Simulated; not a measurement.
# TaBr2: what a guessed cell relaxes into, part 2 of 4

The task: take a trial cell of TaBr2 to zero force and stress.

DFT PBE, scalar-relativistic, plane waves, PAW.

## 4. A loose first relaxation

input.yaml, as its differences from that of step 3:

```diff
@@ -25 +25,6 @@
   spin_polarized: true
+relax:
+  adjacent_minimum: "off"
+  f_tol: 0.04
+  max_steps: 70
+  cell: { stress_tol: 0.4 }
```

The run is started by

```sh
dft run input.yaml --threads 1 --pin off --max-ram 2560MiB --backend cpu --events-out ev --progress --plain --runs-dir out
```

Log:

```text
Warning: RAYON_NUM_THREADS=1 ignored (pool sized by the plan → 1); use --threads N
Engine: dft, aarch64-unknown-linux-gnu
Pseudopotentials: kind: paw
Pseudopotential: Ta, paw, valence charge 13, recommended cutoff 420 eV (normal), Ta.paw
Pseudopotential: Br, paw, valence charge 7, recommended cutoff 420 eV (normal), Br.paw
Functional definition: PBE
  parameter kappa = 0.804
  parameter beta = 0.06672455060314922
  exchange = pbe_x(kappa = kappa, mu = beta*pi^2/3)
  correlation = pbe_c(beta = beta)
Crystal: 3 atoms, lattice volume = 99.713 Å³
Basis set: ecut = 420 eV, 2001 PW (Γ), exchange–correlation on 72×72×64 points (8 copies of the dense FFT grid, shifted against one another)
Bands: 18, of which v1, the nominal top of the filled ones, is band 14 counted from 1 (13 counted from 0)
Symmetry: 24 space group operations
Space group: P6/mmm (ITA 191), of the structure as read, at distance tolerance 4.6e-5 Å
Magnetic group: BNS 191.233 (UNI 1463), of the structure as read, at distance tolerance 4.6e-5 Å
k-points: 21 of 144
Non-local potential: Ta, projectors of the file, l = 0: 3, l = 1: 2, l = 2: 2, l = 3: 1
Non-local potential: Br, projectors of the file, l = 0: 2, l = 1: 2, l = 2: 2
PAW form: soft (Blöchl's): semilocal exchange-correlation on the pseudo side does not see the compensation charge
PAW one-centre angular grid: Ta, 590 points (default); XC on 64 Gauss nodes
PAW one-centre angular grid: Br, 110 points (default); XC on 64 Gauss nodes
Initial density: superposition of atomic densities (chi_scale 0.1, normalization cell, long waves kept (reshape's long-wave potential 0.00 eV rms))
Starting moments: Σ|m| = 1 μB on 1 of 3 sites
Initial wavefunctions: pseudopotential atomic-orbital guess
Functional: x = pbe(κ = 0.804, μ = 0.2195149727645171), c = pbe(β = 0.06672455060314922)
SCF iter   1: F=—  HF=-15495.525649 eV  |F-HF|=—  |Δ(HF+E_count)|=         —  Δρ=7.22e-2 (↑7.22e-2 ↓5.19e-2)  dr2=4.70e1  dr2_m=2.62e-1  M=2.083 μB ∫|m|=2.182 μB  β_m=1.00  ethr=3.10e-3  ⟨swp⟩=6.3  Hψ=8327  notcnv=0
automatic band count: the SCF goes on with 22 bands, as 18 were too few: the levels above may hold too much charge
preconditioner: auto → Kerker (q_TF=auto, 2.194 Å⁻¹)  [metal: Δε(μ)=0.008 eV  Ē_g=7.426 eV  σ=0.100 eV  W_gap=0.04  n_scr=20 (ndim 8)  ℏωp=16.2 eV  f_vac=0.000  D(μ)=10.77/eV (n_scr^D=150)]
spin=Collinear: Kerker preconditioning applied to the charge; magnetization (m = ρ↑ − ρ↓) channel mixes plain (no charge-response kernel on spin).
SCF iter   2: F=—  HF=-15492.330481 eV  |F-HF|=—  |Δ(HF+E_count)|=    3.20e0  Δρ=1.32e-2 (↑9.88e-3 ↓1.32e-2)  dr2=6.34e-1  dr2_m=5.95e-2  M=2.430 μB ∫|m|=2.559 μB  β_m=1.00  ethr=3.10e-3  ⟨swp⟩=3.3  Hψ=2304  notcnv=0  defer=51
SCF iter   3: F=—  HF=-15492.588915 eV  |F-HF|=—  |Δ(HF+E_count)|=   2.58e-1  Δρ=1.39e-2 (↑1.39e-2 ↓8.69e-3)  dr2=1.20e-1  dr2_m=9.94e-2  M=3.163 μB ∫|m|=3.520 μB  β_m=1.00  ethr=2.35e-3  ⟨swp⟩=2.4  Hψ=1496  notcnv=0  defer=51
SCF iter   4: F=—  HF=-15492.696926 eV  |F-HF|=—  |Δ(HF+E_count)|=   1.08e-1  Δρ=3.31e-3 (↑2.78e-3 ↓3.31e-3)  dr2=1.96e-2  dr2_m=3.98e-3  M=3.098 μB ∫|m|=3.692 μB  β_m=1.00  ethr=4.44e-4  ⟨swp⟩=2.6  Hψ=1550  notcnv=0  defer=51
SCF iter   5: F=—  HF=-15492.713924 eV  |F-HF|=—  |Δ(HF+E_count)|=   1.70e-2  Δρ=2.05e-3 (↑2.05e-3 ↓1.90e-3)  dr2=3.16e-2  dr2_m=6.62e-4  M=3.077 μB ∫|m|=3.739 μB  β_m=0.30  ethr=7.25e-5  ⟨swp⟩=2.6  Hψ=1539  notcnv=0  defer=51
Mixer restart at iter 5: flushing history
spin-set hold released at iteration 5 (site moments contracting): the magnetisation degrees of freedom join the quasi-Newton model from the next iteration; the mixer history was flushed
SCF iter   6: F=—  HF=-15492.712971 eV  |F-HF|=—  |Δ(HF+E_count)|=   9.53e-4  Δρ=1.52e-3 (↑1.52e-3 ↓1.13e-3)  dr2=9.03e-4  dr2_m=1.30e-3  M=3.110 μB ∫|m|=3.829 μB  β_m=0.36  ethr=7.25e-5  ⟨swp⟩=1.0  Hψ=873  notcnv=0  defer=51
SCF iter   7: F=—  HF=-15492.714671 eV  |F-HF|=—  |Δ(HF+E_count)|=   1.70e-3  Δρ=1.30e-3 (↑1.30e-3 ↓8.25e-4)  dr2=7.49e-4  dr2_m=8.50e-4  M=3.111 μB ∫|m|=3.849 μB  β_m=0.35  ethr=3.34e-6  ⟨swp⟩=1.5  Hψ=977  notcnv=0  defer=51
SCF iter   8: F=—  HF=-15492.716084 eV  |F-HF|=—  |Δ(HF+E_count)|=   1.41e-3  Δρ=7.37e-4 (↑7.37e-4 ↓5.03e-4)  dr2=2.70e-4  dr2_m=2.55e-4  M=3.106 μB ∫|m|=3.865 μB  β_m=0.82  ethr=2.77e-6  ⟨swp⟩=2.4  Hψ=1124  notcnv=0  defer=51
SCF iter   9: F=—  HF=-15492.716768 eV  |F-HF|=—  |Δ(HF+E_count)|=   6.84e-4  Δρ=1.02e-4 (↑1.02e-4 ↓4.09e-5)  dr2=8.01e-6  dr2_m=2.57e-6  M=3.100 μB ∫|m|=3.893 μB  β_m=0.91  ethr=1.00e-6  ⟨swp⟩=2.2  Hψ=1425  notcnv=0  defer=51
SCF iter  10: F=—  HF=-15492.716784 eV  |F-HF|=—  |Δ(HF+E_count)|=   1.57e-5  Δρ=6.62e-5 (↑6.62e-5 ↓1.37e-5)  dr2=8.99e-6  dr2_m=1.04e-6  M=3.100 μB ∫|m|=3.891 μB  β_m=0.95  ethr=2.97e-8  ⟨swp⟩=2.3  Hψ=1478  notcnv=0  defer=51
SCF iter  11: F=—  HF=-15492.716785 eV  |F-HF|=—  |Δ(HF+E_count)|=   1.10e-6  Δρ=1.04e-5 (↑1.04e-5 ↓5.55e-6)  dr2=1.23e-7  dr2_m=3.53e-8  M=3.100 μB ∫|m|=3.891 μB  β_m=0.98  ethr=2.97e-8  ⟨swp⟩=2.1  Hψ=1065  notcnv=0  defer=51
SCF iter  12: F=-15492.716785 eV  HF=-15492.716785 eV  |F-HF|=1.52e-8  |Δ(HF+E_count)|=   1.29e-7  Δρ=3.76e-6 (↑3.76e-6 ↓1.47e-6)  dr2=3.92e-8  dr2_m=3.85e-9  M=3.100 μB ∫|m|=3.891 μB  ethr=3.70e-10  ⟨swp⟩=9.1  Hψ=4222  notcnv=0
SCF 1 converged in 12 iterations: F = -15492.716785 eV  dr2 = 3.92e-8
relax step   1: F+E_penalty+E_count = -15492.71678480 eV  Δ(F+E_penalty+E_count) = +0.000e0 eV  max|allowed force component| = 3.207e-16 eV/Å  Δτ_max = 0.0000 Å  P = -2.339 GPa  Ω = 99.713 Å³  (12 SCF iters, dr2 threshold 1.00e-7 eV, accepted)
Crystal: 3 atoms, lattice volume = 96.753 Å³
Basis set: ecut = 420 eV, 1941 PW (Γ), exchange–correlation on 72×72×64 points (8 copies of the dense FFT grid, shifted against one another)
Bands: 22, of which v1, the nominal top of the filled ones, is band 14 counted from 1 (13 counted from 0)
Initial density: handed on by an earlier stage of this run
Starting moments: Σ|m| = 1 μB on 1 of 3 sites; this step starts from the density that it was given
Initial wavefunctions: those handed on with the density
iter 1 solved again at ethr=4.89e-5 eV; its pass at ethr=3.10e-3 eV (dr2=1.32e-2 eV) is discarded
SCF iter   1: F=—  HF=-15493.078265 eV  |F-HF|=—  |Δ(HF+E_count)|=         —  Δρ=4.82e-3 (↑4.82e-3 ↓1.41e-3)  dr2=1.25e-2  dr2_m=6.38e-3  M=3.035 μB ∫|m|=3.715 μB  β_m=0.30  ethr=4.89e-5  ⟨swp⟩=1.6  Hψ=6038  notcnv=0
preconditioner: auto → Kerker (q_TF=auto, 2.206 Å⁻¹)  [metal: Δε(μ)=0.012 eV  Ē_g=8.673 eV  σ=0.100 eV  W_gap=0.07  n_scr=20 (ndim 8)  ℏωp=16.5 eV  f_vac=0.000  D(μ)=6.23/eV (n_scr^D=70)]
spin=Collinear: Kerker preconditioning applied to the charge; magnetization (m = ρ↑ − ρ↓) channel mixes plain (no charge-response kernel on spin).
SCF iter   2: F=—  HF=-15493.082104 eV  |F-HF|=—  |Δ(HF+E_count)|=   3.84e-3  Δρ=3.68e-3 (↑3.68e-3 ↓1.13e-3)  dr2=5.05e-3  dr2_m=3.50e-3  M=3.052 μB ∫|m|=3.732 μB  β_m=0.64  ethr=4.63e-5  ⟨swp⟩=1.0  Hψ=925  notcnv=0
SCF iter   3: F=—  HF=-15493.089346 eV  |F-HF|=—  |Δ(HF+E_count)|=   7.24e-3  Δρ=1.96e-3 (↑1.96e-3 ↓3.43e-4)  dr2=3.54e-3  dr2_m=8.13e-4  M=3.054 μB ∫|m|=3.723 μB  β_m=0.77  ethr=1.87e-5  ⟨swp⟩=2.2  Hψ=1510  notcnv=0
SCF iter   4: F=—  HF=-15493.090801 eV  |F-HF|=—  |Δ(HF+E_count)|=   1.45e-3  Δρ=7.06e-4 (↑7.06e-4 ↓1.63e-4)  dr2=5.50e-4  dr2_m=9.51e-5  M=3.071 μB ∫|m|=3.747 μB  β_m=0.88  ethr=1.31e-5  ⟨swp⟩=2.5  Hψ=1307  notcnv=0
SCF iter   5: F=—  HF=-15493.090936 eV  |F-HF|=—  |Δ(HF+E_count)|=   1.35e-4  Δρ=1.60e-4 (↑1.60e-4 ↓6.77e-5)  dr2=8.48e-5  dr2_m=4.51e-6  M=3.070 μB ∫|m|=3.751 μB  β_m=0.94  ethr=2.04e-6  ⟨swp⟩=2.1  Hψ=1428  notcnv=0
SCF iter   6: F=—  HF=-15493.090953 eV  |F-HF|=—  |Δ(HF+E_count)|=   1.70e-5  Δρ=4.27e-5 (↑4.27e-5 ↓1.71e-5)  dr2=3.22e-6  dr2_m=3.87e-7  M=3.068 μB ∫|m|=3.750 μB  β_m=0.97  ethr=3.14e-7  ⟨swp⟩=1.8  Hψ=993  notcnv=0
SCF iter   7: F=—  HF=-15493.090955 eV  |F-HF|=—  |Δ(HF+E_count)|=   1.79e-6  Δρ=9.92e-6 (↑9.92e-6 ↓6.37e-6)  dr2=4.55e-7  dr2_m=1.84e-8  M=3.068 μB ∫|m|=3.750 μB  β_m=0.99  ethr=1.19e-8  ⟨swp⟩=2.0  Hψ=1458  notcnv=0
SCF iter   8: F=-15493.090955 eV  HF=-15493.090955 eV  |F-HF|=1.81e-9  |Δ(HF+E_count)|=   2.41e-7  Δρ=3.14e-6 (↑3.14e-6 ↓1.72e-6)  dr2=3.01e-8  dr2_m=1.85e-9  M=3.068 μB ∫|m|=3.750 μB  ethr=1.11e-9  ⟨swp⟩=5.6  Hψ=3739  notcnv=0
SCF 2 converged in 8 iterations: F = -15493.090955 eV  dr2 = 3.01e-8
relax step   2: F+E_penalty+E_count = -15493.09095492 eV  Δ(F+E_penalty+E_count) = -3.742e-1 eV  max|allowed force component| = 1.727e-16 eV/Å  Δτ_max = 0.0000 Å  P = -3.375 GPa  Ω = 96.753 Å³  energy of the carried Pulay correction = +3.317e-4 eV  (8 SCF iters, dr2 threshold 3.00e-7 eV, accepted)
Crystal: 3 atoms, lattice volume = 92.778 Å³
Basis set: ecut = 420 eV, 1819 PW (Γ), exchange–correlation on 72×72×64 points (8 copies of the dense FFT grid, shifted against one another)
iter 1 solved again at ethr=5.32e-5 eV; its pass at ethr=3.10e-3 eV (dr2=1.44e-2 eV) is discarded
SCF iter   1: F=—  HF=-15493.478079 eV  |F-HF|=—  |Δ(HF+E_count)|=         —  Δρ=2.53e-3 (↑2.53e-3 ↓1.67e-3)  dr2=1.43e-2  dr2_m=2.13e-3  M=2.987 μB ∫|m|=3.652 μB  β_m=0.30  ethr=5.32e-5  ⟨swp⟩=1.7  Hψ=5996  notcnv=0
preconditioner: auto → Kerker (q_TF=auto, 2.221 Å⁻¹)  [metal: Δε(μ)=0.002 eV  Ē_g=8.762 eV  σ=0.100 eV  W_gap=0.01  n_scr=20 (ndim 8)  ℏωp=16.8 eV  f_vac=0.000  D(μ)=5.15/eV (n_scr^D=46)]
spin=Collinear: Kerker preconditioning applied to the charge; magnetization (m = ρ↑ − ρ↓) channel mixes plain (no charge-response kernel on spin).
SCF iter   2: F=—  HF=-15493.479976 eV  |F-HF|=—  |Δ(HF+E_count)|=   1.90e-3  Δρ=1.95e-3 (↑1.95e-3 ↓1.13e-3)  dr2=3.75e-3  dr2_m=1.45e-3  M=2.983 μB ∫|m|=3.635 μB  β_m=0.50  ethr=5.28e-5  ⟨swp⟩=1.0  Hψ=925  notcnv=0
SCF iter   3: F=—  HF=-15493.483283 eV  |F-HF|=—  |Δ(HF+E_count)|=   3.31e-3  Δρ=8.88e-4 (↑8.88e-4 ↓3.72e-4)  dr2=1.05e-3  dr2_m=2.34e-4  M=2.991 μB ∫|m|=3.639 μB  β_m=0.62  ethr=1.39e-5  ⟨swp⟩=1.8  Hψ=1188  notcnv=0
SCF iter   4: F=—  HF=-15493.483801 eV  |F-HF|=—  |Δ(HF+E_count)|=   5.17e-4  Δρ=1.78e-4 (↑1.78e-4 ↓1.50e-4)  dr2=1.28e-4  dr2_m=1.14e-5  M=2.994 μB ∫|m|=3.644 μB  β_m=0.81  ethr=3.88e-6  ⟨swp⟩=2.3  Hψ=1488  notcnv=0
SCF iter   5: F=—  HF=-15493.483788 eV  |F-HF|=—  |Δ(HF+E_count)|=   1.23e-5  Δρ=1.07e-4 (↑1.07e-4 ↓4.72e-5)  dr2=1.52e-5  dr2_m=3.05e-6  M=2.994 μB ∫|m|=3.647 μB  β_m=0.90  ethr=4.75e-7  ⟨swp⟩=2.5  Hψ=1323  notcnv=0
SCF iter   6: F=—  HF=-15493.483803 eV  |F-HF|=—  |Δ(HF+E_count)|=   1.52e-5  Δρ=4.27e-5 (↑4.27e-5 ↓1.62e-5)  dr2=2.66e-6  dr2_m=3.81e-7  M=2.994 μB ∫|m|=3.646 μB  β_m=0.95  ethr=5.64e-8  ⟨swp⟩=2.3  Hψ=1355  notcnv=0
iter 7 did not close the SCF: its close was put off for a magnetic moment that had not settled (scf_convergence_deferred on its scf_iter line)
SCF iter   7: F=-15493.483805 eV  HF=-15493.483805 eV  |F-HF|=1.29e-9  |Δ(HF+E_count)|=   1.30e-6  Δρ=1.16e-5 (↑1.16e-5 ↓4.51e-6)  dr2=2.06e-7  dr2_m=3.29e-8  M=2.994 μB ∫|m|=3.645 μB  β_m=0.98  ethr=1.11e-9  ⟨swp⟩=3.9  Hψ=4187  notcnv=0
SCF iter   8: F=-15493.483805 eV  HF=-15493.483805 eV  |F-HF|=1.35e-8  |Δ(HF+E_count)|=   1.09e-7  Δρ=1.35e-6 (↑1.25e-6 ↓1.35e-6)  dr2=6.80e-9  dr2_m=2.42e-10  M=2.994 μB ∫|m|=3.645 μB  ethr=7.63e-10  ⟨swp⟩=2.2  Hψ=2957  notcnv=0
SCF 3 converged in 8 iterations: F = -15493.483805 eV  dr2 = 6.80e-9
relax step   3: F+E_penalty+E_count = -15493.48380481 eV  Δ(F+E_penalty+E_count) = -3.928e-1 eV  max|allowed force component| = 3.331e-16 eV/Å  Δτ_max = 0.0000 Å  P = -3.918 GPa  Ω = 92.778 Å³  energy of the carried Pulay correction = +7.849e-4 eV  (8 SCF iters, dr2 threshold 3.00e-7 eV, accepted)
[... 14 lines left out ...]
relax step   4: F+E_penalty+E_count = -15493.87111229 eV  Δ(F+E_penalty+E_count) = -3.873e-1 eV  max|allowed force component| = 6.538e-16 eV/Å  Δτ_max = 0.0000 Å  P = -4.305 GPa  Ω = 88.501 Å³  energy of the carried Pulay correction = +1.291e-3 eV  (8 SCF iters, dr2 threshold 3.00e-7 eV, accepted)
[... 18 lines left out ...]
relax step   5: F+E_penalty+E_count = -15494.31833574 eV  Δ(F+E_penalty+E_count) = -4.472e-1 eV  max|allowed force component| = 1.561e-16 eV/Å  Δτ_max = 0.0000 Å  P = -5.009 GPa  Ω = 83.827 Å³  energy of the carried Pulay correction = +1.868e-3 eV  (9 SCF iters, dr2 threshold 3.00e-7 eV, accepted)
[... 17 lines left out ...]
relax step   6: F+E_penalty+E_count = -15494.73257891 eV  Δ(F+E_penalty+E_count) = -4.142e-1 eV  max|allowed force component| = 2.151e-16 eV/Å  Δτ_max = 0.0000 Å  P = -4.288 GPa  Ω = 78.700 Å³  energy of the carried Pulay correction = +2.533e-3 eV  (9 SCF iters, dr2 threshold 3.00e-7 eV, accepted)
[... 18 lines left out ...]
relax step   7: F+E_penalty+E_count = -15494.97421746 eV  Δ(F+E_penalty+E_count) = -2.416e-1 eV  max|allowed force component| = 4.688e-16 eV/Å  Δτ_max = 0.0000 Å  P = -1.532 GPa  Ω = 72.945 Å³  energy of the carried Pulay correction = +3.322e-3 eV  (11 SCF iters, dr2 threshold 3.00e-7 eV, accepted)
[... 17 lines left out ...]
relax step   8: F+E_penalty+E_count = -15494.98343645 eV  Δ(F+E_penalty+E_count) = -9.219e-3 eV  max|allowed force component| = 1.604e-16 eV/Å  Δτ_max = 0.0000 Å  P = +0.950 GPa  Ω = 69.799 Å³  energy of the carried Pulay correction = +3.772e-3 eV  (9 SCF iters, dr2 threshold 3.00e-7 eV, accepted)
[... 13 lines left out ...]
relax step   9: F+E_penalty+E_count = -15494.98754165 eV  Δ(F+E_penalty+E_count) = -4.105e-3 eV  max|allowed force component| = 4.681e-16 eV/Å  Δτ_max = 0.0000 Å  P = +0.064 GPa  Ω = 70.834 Å³  energy of the carried Pulay correction = +3.622e-3 eV  (8 SCF iters, dr2 threshold 3.00e-7 eV, accepted)
Basis set: ecut = 420 eV, 1361 PW (Γ), exchange–correlation on 72×72×48 points (8 copies of the dense FFT grid, shifted against one another)
Initial wavefunctions: pseudopotential atomic-orbital guess (no wavefunctions were taken with the density)
iter 1 solved again at ethr=5.78e-9 eV; its pass at ethr=3.10e-3 eV (dr2=1.56e-6 eV) is discarded
SCF iter   1: F=—  HF=-15494.986204 eV  |F-HF|=—  |Δ(HF+E_count)|=         —  Δρ=6.47e-5 (↑6.19e-5 ↓6.47e-5)  dr2=9.14e-7  dr2_m=2.66e-7  M=2.191 μB ∫|m|=2.437 μB  β_m=0.30  ethr=5.78e-9  ⟨swp⟩=4.5  Hψ=8198  notcnv=0
preconditioner: auto → none  [metal: Δε(μ)=0.013 eV  Ē_g=9.872 eV  σ=0.100 eV  W_gap=0.07  n_scr=8 (ndim 8)  ℏωp=19.2 eV  f_vac=0.000  D(μ)=3.25/eV (n_scr^D=32)]
SCF iter   2: F=—  HF=-15494.986215 eV  |F-HF|=—  |Δ(HF+E_count)|=   1.11e-5  Δρ=4.56e-5 (↑4.36e-5 ↓4.56e-5)  dr2=4.61e-7  dr2_m=1.33e-7  M=2.191 μB ∫|m|=2.437 μB  β_m=0.58  ethr=3.38e-9  ⟨swp⟩=2.1  Hψ=1239  notcnv=0
SCF iter   3: F=—  HF=-15494.986226 eV  |F-HF|=—  |Δ(HF+E_count)|=   1.08e-5  Δρ=1.80e-5 (↑1.80e-5 ↓1.23e-5)  dr2=1.42e-6  dr2_m=1.87e-8  M=2.191 μB ∫|m|=2.437 μB  β_m=0.42  ethr=1.71e-9  ⟨swp⟩=2.1  Hψ=1368  notcnv=0  recentre
SCF iter   4: F=—  HF=-15494.986226 eV  |F-HF|=—  |Δ(HF+E_count)|=   1.04e-7  Δρ=2.56e-6 (↑2.56e-6 ↓2.11e-6)  dr2=2.74e-9  dr2_m=1.85e-9  M=2.191 μB ∫|m|=2.437 μB  β_m=0.69  ethr=1.71e-9  ⟨swp⟩=2.6  Hψ=1305  notcnv=0
SCF iter   5: F=-15494.986225 eV  HF=-15494.986225 eV  |F-HF|=1.41e-9  |Δ(HF+E_count)|=   1.02e-6  Δρ=1.21e-6 (↑1.21e-6 ↓1.18e-6)  dr2=4.36e-10  dr2_m=6.85e-10  M=2.191 μB ∫|m|=2.437 μB  ethr=7.11e-12  ⟨swp⟩=6.1  Hψ=3476  notcnv=0
SCF 10 converged in 5 iterations: F = -15494.986225 eV  dr2 = 4.36e-10
relax step  10: F+E_penalty+E_count = -15494.98622460 eV  Δ(F+E_penalty+E_count) = +1.317e-3 eV  max|allowed force component| = 4.680e-16 eV/Å  Δτ_max = 0.0000 Å  P = +0.055 GPa  Ω = 70.834 Å³  stress off target by 9.33e-2 GPa  SCF on the basis re-selected at this cell (its energy is not comparable with the rows above)  (5 SCF iters)
basis re-selected at this cell: Δ(F+E_penalty+E_count) = +1.317e-3 eV, ΔP = -0.008 GPa vs the last step (what re-selecting the basis moved, of the pressure what is left beyond the Pulay correction that the steps carried, after the strain that the cell walked since its last selection, with what the two solves' SCF thresholds leave and, on support functions, any second-order correction that the steps lacked; it is no measure of the basis error at this ecutwfc). The dense FFT grid was sized anew with the basis: this SCF ran on 36×36×24 points, the steps before it on 36×36×32, so part of this shift can come from that change (see relax.cell in the input reference). This SCF's stress stands 9.33e-2 GPa from its target on what of the cell is left free (relax.cell.stress_tol is 4.00e-1 GPa) and its largest allowed force component is 4.68e-16 eV/Å (relax.f_tol is 4.00e-2 eV/Å): within both
SCF converged after 5 iterations
Magnetization: 2.1907 μB (14.5953 up, 12.4047 down)
Absolute magnetization: 2.4358 μB (∫|ρ↑−ρ↓|, with the PAW one-centre terms)
Spin contamination: 0.0581 ħ² per cell (⟨S²⟩ above its minimum at these occupations)
Per-site moments (μB) at R_I (Å): [(1.718865765936072, 1.311074749109917), (-0.05819211112827418, 1.2081366814507597), (-0.058192111128274236, 1.2081366814507597)]
Free energy (F): -15494.986225 eV
Harris-Foulkes:  -15494.986225 eV  (|F-HF|=1.41e-9)
Internal energy: -15494.969993 eV  (E = F + TS)
E sigma→0 (E₀):  -15494.978109 eV
Entropy (-TS):   -0.016232 eV (-5.411 meV/atom)
Fermi energy:    9.975310 eV
--- Per-component energies (eV) ---
  E_band       = -198.953072
  E_kinetic    = 628.969864
  E_local      = -1159.099338  (includes V_loc(G=0)·N_el)
  E_nonlocal   = 154.881812
  E_hartree    = 358.701104
  E_xc         = -743.281292
  E_vxc        = -406.060241  (∫ρ·V_xc dr)
  E_paw        = -12889.475816  (= ΣΔE_a)
  E_vpaw       = -135.047575  (= ΣTr[D̂ρ^β])
  E_aug_tail   = 0.000150  (compensation charges beyond the density's cutoff)
  E_ewald      = -1845.666478
  E_smearing   = -0.016232  (= −TS)
  E_closure    = -0.000000  (closes the sum)
  Σ components = -15494.986225   (vs F -15494.986225, Δ=0.00e0)
--- Forces (eV/Å), atoms counted from 1 ---
  atom   1  Ta     0.00000000     0.00000000     0.00000000
  atom   2  Br    -0.00000000    -0.00000000    -0.00000000
  atom   3  Br     0.00000000     0.00000000     0.00000000
  max |Σ_I F_I| component: 1.48e-16 eV/Å
--- Stress (GPa, compression-positive) ---
        0.093268       0.000000       0.000000
        0.000000       0.093268      -0.000000
        0.000000      -0.000000      -0.020399
  P = ⅓ Tr σ = 0.0554 GPa (0.554 kbar)
--- Band table (eV; the first three rows and the last of 42) ---
  k-point 0 ↑: bands = ["-59.7048", "-26.3539", "-26.3539", "-25.9105", "-7.2323", "-5.0663", "3.6416", "3.6416", "6.2677", "6.6315", "6.6315", "7.8863", "9.0194", "9.4694", "10.5135", "10.5135", "10.8367", "10.8367", "16.1097", "16.1097", "17.1341", "19.6310"]
  k-point 1 ↑: bands = ["-59.6989", "-26.3407", "-26.3407", "-26.0480", "-6.8297", "-4.7368", "4.1942", "4.1942", "4.6180", "6.4653", "6.4653", "7.3326", "8.2066", "9.8799", "9.8799", "10.6849", "10.6934", "10.6934", "16.0091", "16.0091", "18.1982", "18.1982"]
  k-point 2 ↑: bands = ["-59.6930", "-26.3274", "-26.3274", "-26.1824", "-6.3481", "-4.3560", "2.7401", "4.9781", "4.9781", "5.7161", "6.2142", "6.2142", "8.8917", "8.8917", "11.0220", "11.0220", "11.3803", "11.9969", "14.9092", "15.0056", "15.0056", "17.0998"]
  k-point 20 ↓: bands = ["-58.9669", "-25.2643", "-25.2643", "-25.2639", "-5.5598", "-5.5598", "4.0261", "4.2647", "4.2647", "6.1215", "6.1215", "9.4363", "9.7696", "10.9530", "10.9530", "11.4763", "11.4763", "13.3351", "15.0381", "15.8506", "15.8506", "18.7467"]
--- Relaxed structure (9 steps of the walk, 9 accepted, 1 SCFs on fresh bases) ---
  F+E_penalty+E_count = -15494.98622460 eV   max|allowed force component| = 4.680e-16 eV/Å   (the final SCF, on the basis selected at the relaxed cell)
  cell:  # Å, volume = 70.8337 Å³
    - [5.072858460025143, 2.9132619619179258e-9, 1.566744761906028e-26]
    - [-2.536429232535531, 4.3932242947279505, 2.3626645124836642e-17]
    - [1.0093573342063446e-33, 2.473120837761478e-17, 3.1783630281452537]
  atoms:
    - { symbol: Ta, position: [1.4479663787846902e-34, 2.015242093988317e-34, 0.0] }
    - { symbol: Br, position: [0.33333333333333326, 0.6666666666666665, 0.5] }
    - { symbol: Br, position: [0.6666666666666666, 0.3333333333333333, 0.5] }
--- Löwdin populations: 3 sites ---
  site symbol       q [e]    m [muB]
     0     Ta     12.4531     2.2751
     1     Br      7.1765    -0.0706
     2     Br      7.1765    -0.0706
  spilling = 0.007181 (of n_electrons = 27.000000)
```

Wall time 61 s (1 thread of Arm Neoverse V2, shared host); peak memory 0.4 GiB.

The steps of the relaxation:

```
step  energy from step 1 (eV/cell)  largest force component (eV/Å)  pressure (GPa)  volume (Å³)
   1                        0.0000                          0.0000           -2.34        99.71
   2                       -0.3742                          0.0000           -3.38        96.75
   3                       -0.7670                          0.0000           -3.92        92.78
   4                       -1.1543                          0.0000           -4.30        88.50
   5                       -1.6016                          0.0000           -5.01        83.83
   6                       -2.0158                          0.0000           -4.29        78.70
   7                       -2.2574                          0.0000           -1.53        72.94
   8                       -2.2667                          0.0000            0.95        69.80
   9                       -2.2708                          0.0000            0.06        70.83
  10                       -2.2694                          0.0000            0.06        70.83
```

Step 1 is the start. Step 10 repeats the geometry before it on a plane-wave basis chosen anew for that cell, so its energy need not be comparable with the rows above.

|  | before | after | change |
| --- | --- | --- | --- |
| a (Å) | 5.027 | 5.073 | +0.9 % |
| b (Å) | 5.027 | 5.073 | +0.9 % |
| c (Å) | 4.557 | 3.178 | -30.2 % |
| volume (Å³/atom) | 33.24 | 23.61 | -29.0 % |
| shortest distance (Å) | 2.902 | 2.929 | +0.9 % |
| space group (0.01 Å) | P6/mmm | P6/mmm | same |

Forces and stress were held to the start's 24 operations: a distortion of lower symmetry was not tested.

Site by site:

```
atom  moment in the atom's sphere (μB)  Löwdin electrons
 Ta1                              1.72             12.45
 Br2                             -0.06              7.18
 Br3                             -0.06              7.18
```

The Löwdin counts miss 0.19 of the 27 electrons, which the atomic orbitals do not span, so they are no charges.

(Part 2 of 4 ends here.)
